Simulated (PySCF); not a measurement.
# C7H12O: a tour of settings

Which settings matter for C7H12O (`CCC/C=C\C(C)=O`), and how do bad ones show?

Computed with PySCF 2.14.0, with density-fitted response routines of our own, on a single molecule in the gas phase. Atoms are numbered from 0 throughout.

## Step 1: The molecule as given

20 atoms, charge 0, multiplicity 1; geometry from: GFN2-xTB.

Bonds of the start (Å): C0–C1 1.52, C1–C2 1.53, C2–C3 1.49, C3–C4 1.34, C4–C5 1.47, C5–C6 1.51, C5–O7 1.21, C0–H8 1.09, C0–H9 1.09, C0–H10 1.09, C1–H11 1.09, C1–H12 1.09, C2–H13 1.09, C2–H14 1.10, C3–H15 1.09, C4–H16 1.08, C6–H17 1.09, C6–H18 1.09, C6–H19 1.09.

## Step 2: Spin-spin couplings: PBE0/STO-3G

What the job is given:

```
{"job": {"kind": "j", "xc": "PBE0", "basis": "STO-3G", "grid": 0, "scf": {"max_cycle": 68}}, "charge": 0, "multiplicity": 1}
C     -3.222370     0.642630    -0.221076
C     -2.093582    -0.066950     0.515190
C     -0.907128    -0.337899    -0.411586
C      0.201179    -1.030013     0.296685
C      1.509697    -0.801882     0.149939
C      2.105851     0.205653    -0.739698
C      3.561375     0.489891    -0.443146
O      1.509275     0.775941    -1.627993
H     -3.592550     0.027172    -1.038390
H     -2.871831     1.585160    -0.635451
H     -4.048898     0.850868     0.454847
H     -1.758885     0.552432     1.350609
H     -2.461596    -1.010474     0.925844
H     -0.548942     0.591169    -0.855837
H     -1.237648    -0.978891    -1.235666
H     -0.112367    -1.781205     1.014308
H      2.214849    -1.362916     0.748471
H      4.146498    -0.417644    -0.576969
H      3.933751     1.264113    -1.108348
H      3.668173     0.813522     0.590369
```

With the program's defaults for keys left out, this is: PBE0/STO-3G indirect spin-spin coupling, non-relativistic, gas phase.

Launch:

```
OMP_NUM_THREADS=1 python probes_run.py task.json out
```

One launch serves the whole session: the jobs run in the order shown.

What it wrote:

```text
final grid: 16128 points
cycle   1  E = -344.3327114444  dE =  1.116e+00  |g| = 6.538e-01  |ddm| = 5.565e+00
cycle   2  E = -343.9447686236  dE =  3.879e-01  |g| = 1.396e+00  |ddm| = 2.365e+00
cycle   3  E = -344.4845428786  dE = -5.398e-01  |g| = 9.562e-02  |ddm| = 1.547e+00
cycle   4  E = -344.4865468262  dE = -2.004e-03  |g| = 5.439e-02  |ddm| = 1.503e-01
cycle   5  E = -344.4872604156  dE = -7.136e-04  |g| = 1.946e-02  |ddm| = 6.973e-02
cycle   6  E = -344.4873783286  dE = -1.179e-04  |g| = 2.949e-03  |ddm| = 2.432e-02
cycle   7  E = -344.4873805182  dE = -2.190e-06  |g| = 7.002e-04  |ddm| = 3.302e-03
cycle   8  E = -344.4873806834  dE = -1.652e-07  |g| = 6.936e-05  |ddm| = 1.051e-03
cycle   9  E = -344.4873806851  dE = -1.694e-09  |g| = 1.406e-05  |ddm| = 1.259e-04
cycle  10  E = -344.4873806852  dE = -6.912e-11  |g| = 1.182e-06  |ddm| = 2.315e-05
converged SCF energy = -344.4873806852

Indirect spin-spin couplings (Hz)
  i      j    bonds     total        FC       PSO       DSO        SD
  0 C    1 C    1     26.489    26.952    -0.639     0.176         -
  0 C    2 C    2     -1.121    -1.086    -0.049     0.015         -
  0 C    3 C    3      2.375     2.402     0.023    -0.050         -
  0 C    8 H    1    104.844   104.243    -0.111     0.712         -
  0 C    9 H    1    104.872   104.271    -0.114     0.715         -
  0 C   10 H    1    104.443   103.862    -0.102     0.683         -
  0 C   11 H    2     -4.606    -4.408    -0.004    -0.195         -
  0 C   12 H    2     -4.595    -4.390    -0.004    -0.201         -
  0 C   13 H    3      0.943     0.894    -0.027     0.075         -
  0 C   14 H    3      1.073     1.062    -0.017     0.028         -
  0 C   15 H    4     -0.345    -0.186     0.053    -0.212         -
  1 C    2 C    1     26.336    26.746    -0.634     0.225         -
  1 C    3 C    2     -2.542    -2.536    -0.042     0.037         -
  1 C    4 C    3      2.477     2.494     0.026    -0.042         -
  1 C    5 C    4     -0.664    -0.633    -0.008    -0.024         -
  1 C    8 H    2     -4.668    -4.490    -0.001    -0.176         -
  1 C    9 H    2     -4.728    -4.559     0.002    -0.170         -
  1 C   10 H    2     -4.089    -3.911     0.016    -0.194         -
  1 C   11 H    1    106.432   105.664    -0.189     0.957         -
  1 C   12 H    1    106.648   105.890    -0.194     0.952         -
  1 C   13 H    2     -4.003    -3.948    -0.008    -0.047         -
  1 C   14 H    2     -5.759    -5.676    -0.008    -0.074         -
  1 C   15 H    3      2.353     2.226    -0.016     0.143         -
  1 C   16 H    4     -0.843    -0.664     0.044    -0.224         -
  1 C   17 H    6     -0.217    -0.091     0.034    -0.159         -
  1 C   19 H    6     -0.233    -0.170     0.013    -0.076         -
  2 C    3 C    1     31.990    33.191    -1.451     0.250         -
  2 C    4 C    2     -3.428    -3.150    -0.268    -0.010         -
  2 C    5 C    3      1.666     1.690    -0.052     0.028         -
  2 C    6 C    4     -0.171    -0.130     0.004    -0.045         -
  2 C    7 O    4     -0.510    -0.373    -0.108    -0.029         -
  2 C    8 H    3      1.022     0.966    -0.003     0.059         -
  2 C    9 H    3      1.117     1.038    -0.001     0.080         -
  2 C   10 H    3      5.243     5.546     0.092    -0.394         -
  2 C   11 H    2     -4.425    -4.365    -0.006    -0.054         -
  2 C   12 H    2     -4.410    -4.326    -0.007    -0.076         -
  2 C   13 H    1    107.414   106.426    -0.156     1.144         -
  2 C   14 H    1    105.108   104.149    -0.110     1.069         -
  2 C   15 H    2     -2.122    -1.746    -0.220    -0.156         -
  2 C   16 H    3      5.730     6.185    -0.036    -0.419         -
  3 C    4 C    1     53.104    60.521    -7.660     0.243         -
  3 C    5 C    2     -5.666    -5.833     0.155     0.011         -
  3 C    6 C    3      1.765     1.733     0.098    -0.066         -
  3 C    7 O    3     -1.967    -1.033    -0.936     0.002         -
  3 C    8 H    4     -0.345    -0.229     0.054    -0.169         -
  3 C    9 H    4     -0.360    -0.248     0.060    -0.172         -
  3 C   10 H    4      0.238     0.402     0.076    -0.240         -
  3 C   11 H    3      1.189     1.021     0.027     0.141         -
  3 C   12 H    3      1.386     1.319    -0.052     0.119         -
  3 C   13 H    2     -6.252    -5.967    -0.281    -0.003         -
  3 C   14 H    2    -11.807   -11.819     0.016    -0.004         -
  3 C   15 H    1    125.934   125.546    -0.676     1.064         -
  3 C   16 H    2     -8.538    -6.571    -1.628    -0.340         -
  3 C   17 H    4     -1.455    -1.255     0.030    -0.231         -
  3 C   18 H    4      0.250     0.544     0.034    -0.328         -
  3 C   19 H    4     -1.257    -1.112     0.019    -0.165         -
  4 C    5 C    1     39.816    41.363    -1.869     0.322         -
  4 C    6 C    2      5.101     5.094    -0.011     0.018         -
  4 C    7 O    2      0.425     0.853    -0.446     0.017         -
  4 C    8 H    5     -0.175    -0.008     0.007    -0.174         -
  4 C   11 H    4     -0.396    -0.329    -0.015    -0.051         -
  4 C   12 H    4     -0.502    -0.298     0.001    -0.205         -
  4 C   13 H    3      3.152     3.434    -0.387     0.106         -
  4 C   14 H    3      8.744     9.079    -0.133    -0.202         -
  4 C   15 H    2     -8.628    -6.714    -1.604    -0.310         -
  4 C   16 H    1    128.054   127.467    -0.531     1.117         -
  4 C   17 H    3      1.048     0.985    -0.010     0.074         -
  4 C   18 H    3      4.064     4.382     0.091    -0.409         -
  4 C   19 H    3      0.917     0.816    -0.003     0.103         -
  5 C    6 C    1     30.344    31.159    -1.076     0.260         -
  5 C    7 O    1     28.519    17.738    10.958    -0.177         -
  5 C   10 H    6     -0.167    -0.027     0.019    -0.158         -
  5 C   13 H    4     -0.884    -0.798    -0.342     0.256         -
  5 C   14 H    4     -3.398    -3.201    -0.104    -0.093         -
  5 C   15 H    3      8.129     8.451     0.047    -0.369         -
  5 C   16 H    2     -0.904    -0.587    -0.305    -0.012         -
  5 C   17 H    2     -6.555    -6.630     0.031     0.043         -
  5 C   18 H    2     -5.317    -5.072    -0.223    -0.022         -
  5 C   19 H    2     -6.364    -6.428     0.017     0.047         -
  6 C    7 O    2      0.848    -0.388     1.209     0.027         -
  6 C   15 H    4      0.502     0.706     0.063    -0.267         -
  6 C   16 H    3      0.206     0.094    -0.033     0.144         -
  6 C   17 H    1    103.874   103.175    -0.073     0.772         -
  6 C   18 H    1    105.003   104.318    -0.078     0.762         -
  6 C   19 H    1    104.317   103.619    -0.075     0.773         -
  7 O   13 H    5      0.366     0.862    -0.152    -0.344         -
  7 O   14 H    5     -0.773    -0.709    -0.036    -0.028         -
  7 O   15 H    4      0.524     0.526    -0.210     0.207         -
  7 O   16 H    3      0.017    -0.613     0.333     0.297         -
  7 O   17 H    3     -0.434    -1.168     0.511     0.223         -
  7 O   18 H    3      0.807     0.100     0.716    -0.009         -
  7 O   19 H    3     -0.385    -1.148     0.534     0.229         -
  8 H    9 H    2    -14.058   -12.103     0.548    -2.504         -
  8 H   10 H    2    -14.139   -12.099     0.581    -2.620         -
  8 H   11 H    3      9.630    11.883     0.566    -2.819         -
  8 H   12 H    3      2.149     2.593     0.024    -0.468         -
  8 H   13 H    4     -0.430    -0.177     0.028    -0.281         -
  8 H   14 H    4      0.873    -0.156    -0.337     1.366         -
  8 H   15 H    5     -0.467     0.021     0.165    -0.653         -
  8 H   16 H    6     -0.673    -0.014     0.157    -0.816         -
  8 H   17 H    8     -0.398     0.001     0.105    -0.504         -
  8 H   18 H    8     -0.372    -0.000     0.093    -0.465         -
  8 H   19 H    8     -0.393    -0.001     0.104    -0.495         -
  9 H   10 H    2    -14.235   -12.206     0.576    -2.604         -
  9 H   11 H    3      1.921     2.371     0.027    -0.478         -
  9 H   12 H    3      9.523    11.782     0.565    -2.824         -
  9 H   13 H    4      1.089    -0.172    -0.388     1.649         -
  9 H   14 H    4     -0.582    -0.218     0.061    -0.425         -
  9 H   15 H    5     -0.802    -0.001     0.264    -1.065         -
  9 H   16 H    6     -0.665    -0.019     0.147    -0.793         -
  9 H   17 H    8     -0.379    -0.001     0.098    -0.476         -
  9 H   18 H    8     -0.173    -0.000     0.039    -0.212         -
  9 H   19 H    8     -0.168    -0.004     0.035    -0.199         -
 10 H   11 H    3      1.948     2.371     0.016    -0.438         -
 10 H   12 H    3      1.639     2.115     0.033    -0.508         -
 10 H   13 H    4     -1.509    -0.461     0.286    -1.334         -
 10 H   14 H    4     -1.679    -0.531     0.317    -1.464         -
 10 H   15 H    5     -0.558     0.003     0.199    -0.761         -
 10 H   16 H    6     -0.533     0.107     0.158    -0.798         -
 10 H   17 H    8     -0.467    -0.007     0.124    -0.583         -
 10 H   18 H    8     -0.409    -0.001     0.104    -0.513         -
 10 H   19 H    8     -0.328    -0.008     0.082    -0.402         -
 11 H   12 H    2    -13.643   -12.112     0.448    -1.980         -
 11 H   13 H    3      2.078     2.237    -0.025    -0.133         -
 11 H   14 H    3      9.574    11.657     0.588    -2.670         -
 11 H   16 H    5     -0.324     0.152     0.073    -0.548         -
 11 H   17 H    7     -0.403     0.017     0.113    -0.533         -
 11 H   18 H    7     -0.343     0.002     0.078    -0.423         -
 12 H   13 H    3      9.045    11.058     0.540    -2.554         -
 12 H   14 H    3      2.475     2.694    -0.007    -0.212         -
 12 H   15 H    4      1.070    -0.182    -0.370     1.622         -
 12 H   16 H    5     -0.498     0.088     0.105    -0.691         -
 12 H   17 H    7     -0.467     0.008     0.128    -0.603         -
 12 H   18 H    7     -0.587     0.002     0.152    -0.741         -
 12 H   19 H    7     -0.346     0.036     0.096    -0.478         -
 13 H   14 H    2    -15.770   -14.716     0.348    -1.402         -
 13 H   15 H    3      8.428    10.562     0.407    -2.541         -
 13 H   16 H    4     -2.774    -1.322     0.161    -1.613         -
 13 H   17 H    6     -0.840    -0.119     0.154    -0.875         -
 13 H   18 H    6     -0.459    -0.016     0.066    -0.510         -
 13 H   19 H    6     -0.482    -0.163     0.034    -0.353         -
 14 H   15 H    3      2.991     3.738     0.177    -0.923         -
 14 H   16 H    4     -5.625    -4.357     0.190    -1.458         -
 14 H   17 H    6     -1.217    -0.665     0.113    -0.665         -
 14 H   18 H    6     -0.777    -0.097     0.145    -0.826         -
 14 H   19 H    6     -1.311    -0.571     0.183    -0.922         -
 15 H   16 H    3      9.518    10.087    -0.475    -0.094         -
 15 H   17 H    5     -0.262     0.377     0.133    -0.772         -
 15 H   18 H    5     -0.714     0.333     0.234    -1.281         -
 16 H   17 H    4      0.592    -0.393    -0.261     1.246         -
 16 H   18 H    4     -1.350    -0.092     0.349    -1.606         -
 17 H   18 H    2    -13.861   -11.913     0.614    -2.562         -
 17 H   19 H    2    -16.298   -14.482     0.605    -2.420         -
 18 H   19 H    2    -13.669   -11.720     0.611    -2.560         -
```

Wall time 7.4 s (1 thread, shared host).

It converged, yet the result is unsound: grid level 0 is too coarse; the basis STO-3G is minimal.

## Step 3: NMR shieldings: BLYP/def2-SVP

The job, as its differences from that of step 2:

```diff
@@ -1,2 +1,2 @@
-{"job": {"kind": "j", "xc": "PBE0", "basis": "STO-3G", "grid": 0, "scf": {"max_cycle": 68}}, "charge": 0, "multiplicity": 1}
+{"job": {"kind": "nmr", "xc": "BLYP", "basis": "def2-SVP", "pop": true, "scf": {"conv": 1e-15, "max_cycle": 69}}, "charge": 0, "multiplicity": 1}
 C     -3.222370     0.642630    -0.221076
```

Level: GIAO BLYP/def2-SVP NMR shielding, non-relativistic, gas phase.

What it wrote:

```text
final grid: 154128 points
cycle   1  E = -348.5084639894  dE =  7.033e-01  |g| = 1.002e+00  |ddm| = 4.723e+00
cycle   2  E = -345.9289689814  dE =  2.579e+00  |g| = 2.913e+00  |ddm| = 4.955e+00
cycle   3  E = -348.4509819046  dE = -2.522e+00  |g| = 9.818e-01  |ddm| = 4.694e+00
cycle   4  E = -348.7330033410  dE = -2.820e-01  |g| = 1.734e-01  |ddm| = 1.267e+00
cycle   5  E = -348.7159903745  dE =  1.701e-02  |g| = 2.991e-01  |ddm| = 5.152e-01
cycle   6  E = -348.7407323284  dE = -2.474e-02  |g| = 4.319e-02  |ddm| = 3.442e-01
cycle   7  E = -348.7411949539  dE = -4.626e-04  |g| = 1.376e-02  |ddm| = 5.163e-02
cycle   8  E = -348.7412426761  dE = -4.772e-05  |g| = 3.487e-03  |ddm| = 2.200e-02
cycle   9  E = -348.7412452864  dE = -2.610e-06  |g| = 1.088e-03  |ddm| = 5.710e-03
cycle  10  E = -348.7412455210  dE = -2.346e-07  |g| = 5.474e-04  |ddm| = 2.144e-03
[... 49 cycles left out ...]
cycle  60  E = -348.7412456027  dE =  2.274e-13  |g| = 2.099e-10  |ddm| = 3.135e-10
cycle  61  E = -348.7412456027  dE = -4.547e-13  |g| = 3.783e-10  |ddm| = 2.380e-10
cycle  62  E = -348.7412456027  dE = -5.684e-13  |g| = 4.107e-10  |ddm| = 7.546e-11
cycle  63  E = -348.7412456027  dE =  4.547e-13  |g| = 3.136e-10  |ddm| = 1.475e-10
cycle  64  E = -348.7412456027  dE =  6.821e-13  |g| = 1.722e-10  |ddm| = 1.983e-10
cycle  65  E = -348.7412456027  dE = -1.705e-12  |g| = 1.372e-10  |ddm| = 2.171e-10
cycle  66  E = -348.7412456027  dE =  1.364e-12  |g| = 2.475e-10  |ddm| = 1.774e-10
cycle  67  E = -348.7412456027  dE = -2.274e-13  |g| = 3.025e-10  |ddm| = 8.412e-11
cycle  68  E = -348.7412456027  dE = -7.958e-13  |g| = 2.497e-10  |ddm| = 7.717e-11
cycle  69  E = -348.7412456027  dE =  7.958e-13  |g| = 1.321e-10  |ddm| = 1.459e-10
SCF not converged, last energy = -348.7412456027
```

Run time: 1.7 min. Hardware: 1 thread, shared host.

Diagnosis: A threshold of 1e-15 Eh lies at the limit of double precision; the density is in effect converged (gradient 1.3e-10), but the test can't be met. The remedy is to loosen the threshold to one above the noise that the last cycles show. 

[end of part 1 of 3]
